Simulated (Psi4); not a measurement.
# CH4F2Si (SMILES C[SiH](F)F): CCSD/cc-pVDZ

Aim: the energy change on altering one bond length of CH4F2Si at CCSD/cc-pVDZ, from 2 runs. 

The calculation is run with Psi4 1.11.

5 further runs of the same task are left out: 3 that didn't finish, 2 set aside as unsound or not needed.

### Step 1. The system as given

The species is CH4F2Si (8 atoms), meant as a singlet with charge 0. As SMILES, `C[SiH](F)F`. The shape is that of a PBE0-D4/def2-TZVP optimisation.

Bond lengths: C1–Si2 1.840 Å, Si2–F3 1.591 Å, Si2–F4 1.591 Å, C1–H5 1.092 Å, C1–H6 1.093 Å, C1–H7 1.093 Å, Si2–H8 1.477 Å. Some angles: C1–Si2–F3 109.8°, C1–Si2–F4 109.8°, F3–Si2–F4 106.8°, C1–Si2–H8 114.8°, F3–Si2–H8 107.6°, F4–Si2–H8 107.6°, Si2–C1–H5 110.7°, Si2–C1–H6 110.6°, Si2–C1–H7 110.6°, H5–C1–H6 108.3°.

### Step 2. A single-point energy at CCSD/cc-pVDZ

Contents of ch4f2si.xyz:

```xyz
8
CH4F2Si
C     -0.387100     0.881700    -0.174700
Si     0.329300    -0.775200     0.180600
F      1.916300    -0.678300     0.226700
F     -0.035400    -1.783900    -0.994000
H     -0.013400     1.269000    -1.125400
H     -0.122700     1.591000     0.613300
H     -1.476800     0.824400    -0.231400
H     -0.118100    -1.385700     1.449000
```

Contents of run.py:

```python
import psi4

psi4.set_memory(2200000000)
psi4.set_num_threads(1)
psi4.core.set_output_file('output.dat', False)

with open('ch4f2si.xyz') as f:
    atoms = ''.join(f.readlines()[2:])
geom = psi4.geometry('0 1\n' + atoms + 'symmetry c1')

psi4.set_options({
    'basis': 'cc-pVDZ',
    'puream': True,
    'e_convergence': 1e-09,
    'd_convergence': 1e-08,
    'scf_type': 'pk',
    'num_frozen_docc': 8,
})

e_tot = psi4.energy("ccsd")
print(f'total energy {e_tot:.8f} hartree = {e_tot * 27.211386:.5f} eV')
```

Launch:

```sh
python run.py
```

output.dat (excerpt; [...] marks lines left out):

```text
[...]
  Running in c1 symmetry.
[...]
  Nuclear repulsion =  183.047944540804366
[...]
  Multiplicity = 1
[...]
  Nalpha       = 21
  Nbeta        = 21
[...]
    Number of basis functions: 80
[...]
   @RHF iter   1:  -528.04254559867559   -8.08987e-01   5.83489e-03 ADIIS/DIIS
[...]
   @RHF iter  10:  -528.14434878502971   -5.34328e-12   5.22621e-09 DIIS
[...]
    Orbital Energies [Eh]
    ---------------------
    Doubly Occupied:
       1A    -68.871164     2A    -26.293914     3A    -26.293908
       4A    -11.235121     5A     -6.212035     6A     -4.320571
       7A     -4.318869     8A     -4.316872     9A     -1.607457
      10A     -1.587343    11A     -0.976153    12A     -0.786206
      13A     -0.708354    14A     -0.693123    15A     -0.683857
      16A     -0.655026    17A     -0.635832    18A     -0.586613
      19A     -0.573424    20A     -0.557073    21A     -0.474394
[...]
  @RHF Final Energy:  -528.14434878502971
   => Energetics <=
    Nuclear Repulsion Energy =            183.0479445408043659
    One-Electron Energy =               -1097.6099692335683358
    Two-Electron Energy =                 386.4176759077343490
    Total Energy =                       -528.1443487850297061
[...]
 Multipole Moments:
 ------------------------------------------------------------------------------------
     Multipole            Electronic (a.u.)      Nuclear  (a.u.)        Total (a.u.)
 ------------------------------------------------------------------------------------
 L = 1.  Multiply by 2.5417464519 to convert [e a0] to [Debye]
 Dipole X            :          3.6759360           -4.2762117           -0.6002757
 Dipole Y            :         -5.0669692            5.7380870            0.6711178
 Dipole Z            :         -1.2880383            1.6399405            0.3519022
 Magnitude           :                                                    0.9667291
[...]
      * MP2 total energy                      = -528.758898672109012
[...]
      * CCSD total energy                     = -528.789361074234421
```

On the terminal:

```text
total energy -528.78936107 hartree = -14389.09142 eV
```

Wall time 23 s (1 thread of AMD EPYC 7R43 (Zen 3), shared host); peak memory 0.49 GiB.

### Step 3. The distorted shape

Contents of ch4f2si.in:

```
memory 2200 mb

molecule {
  0 1
  C     -0.602015     1.378759    -0.281288
  Si     0.329300    -0.775200     0.180600
  F      1.916300    -0.678300     0.226700
  F     -0.035400    -1.783900    -0.994000
  H     -0.228315     1.766059    -1.231988
  H     -0.337615     2.088059     0.506712
  H     -1.691715     1.321459    -0.337988
  H     -0.118100    -1.385700     1.449000
  symmetry c1
  no_reorient
  no_com
}

set puream true
set e_convergence 1e-09
set d_convergence 1e-08
set scf_type pk
set num_frozen_docc 8

e, wfn = energy("ccsd/cc-pVDZ", return_wfn=True)
print_variables()
```

Launch:

```sh
psi4 -i ch4f2si.in -o ch4f2si.out -n 1
```

ch4f2si.out (excerpt; [...] marks lines left out):

```text
[...]
  Running in c1 symmetry.
[...]
  Nuclear repulsion =  171.564865258876523
[...]
  Multiplicity = 1
[...]
  Nalpha       = 21
  Nbeta        = 21
[...]
    Number of basis functions: 80
[...]
   @RHF iter   1:  -527.97285813824192   -1.18215e+00   5.93643e-03 DIIS/ADIIS
[...]
   @RHF iter  11:  -528.08726928724832   -1.25056e-12   2.76720e-09 DIIS
[...]
    Orbital Energies [Eh]
    ---------------------
    Doubly Occupied:
       1A    -68.906609     2A    -26.305876     3A    -26.305870
       4A    -11.261957     5A     -6.240211     6A     -4.349209
       7A     -4.347272     8A     -4.344897     9A     -1.617778
      10A     -1.597704    11A     -0.930572    12A     -0.797829
      13A     -0.715761    14A     -0.701571    15A     -0.691023
      16A     -0.662723    17A     -0.644852    18A     -0.568984
      19A     -0.559755    20A     -0.556409    21A     -0.406181
[...]
  @RHF Final Energy:  -528.08726928724832
   => Energetics <=
    Nuclear Repulsion Energy =            171.5648652588765231
    One-Electron Energy =               -1074.2781844864932737
    Two-Electron Energy =                 374.6260499403683184
    Total Energy =                       -528.0872692872483185
[...]
 Multipole Moments:
 ------------------------------------------------------------------------------------
     Multipole            Electronic (a.u.)      Nuclear  (a.u.)        Total (a.u.)
 ------------------------------------------------------------------------------------
 L = 1.  Multiply by 2.5417464519 to convert [e a0] to [Debye]
 Dipole X            :        -29.9014333           29.3861200           -0.5153134
 Dipole Y            :         40.0392339          -39.5900817            0.4491522
 Dipole Z            :         11.1494281          -10.7323065            0.4171216
 Magnitude           :                                                    0.8007971
[...]
      * MP2 total energy                      = -528.705299522400310
[...]
      * CCSD total energy                     = -528.737833204613025
[...]
```

Wall time 23 s (1 thread of AMD EPYC 7R43 (Zen 3), shared host); peak memory 0.5 GiB.

### Step 4. What came out

Level: CCSD/cc-pVDZ, 8 core orbitals frozen.

| quantity | value |
| --- | --- |
| first shape: total energy | -528.78936 Eh |
| first shape: HOMO energy (Hartree–Fock orbitals) | -12.91 eV |
| first shape: LUMO energy (Hartree–Fock orbitals) | 4.83 eV |
| first shape: HOMO–LUMO gap (Hartree–Fock orbitals) | 17.74 eV |
| first shape: correlation energy (8 core orbitals frozen) | -645.0 mEh |
| first shape: T1 diagnostic | 0.011 |
| distorted shape: total energy | -528.73783 Eh |
| distorted shape: HOMO energy (Hartree–Fock orbitals) | -11.05 eV |
| distorted shape: LUMO energy (Hartree–Fock orbitals) | 3.75 eV |
| distorted shape: HOMO–LUMO gap (Hartree–Fock orbitals) | 14.81 eV |
| distorted shape: correlation energy (8 core orbitals frozen) | -650.6 mEh |
| distorted shape: T1 diagnostic | 0.012 |
| energy change with the C1–Si2 bond stretched from 1.840 to 2.392 Å | 1.402 eV |

With the C1–Si2 bond stretched from 1.840 to 2.392 Å the energy rises by 1.40 eV (32 kcal/mol). The first shape isn't relaxed at this level, so the change isn't measured from a minimum.
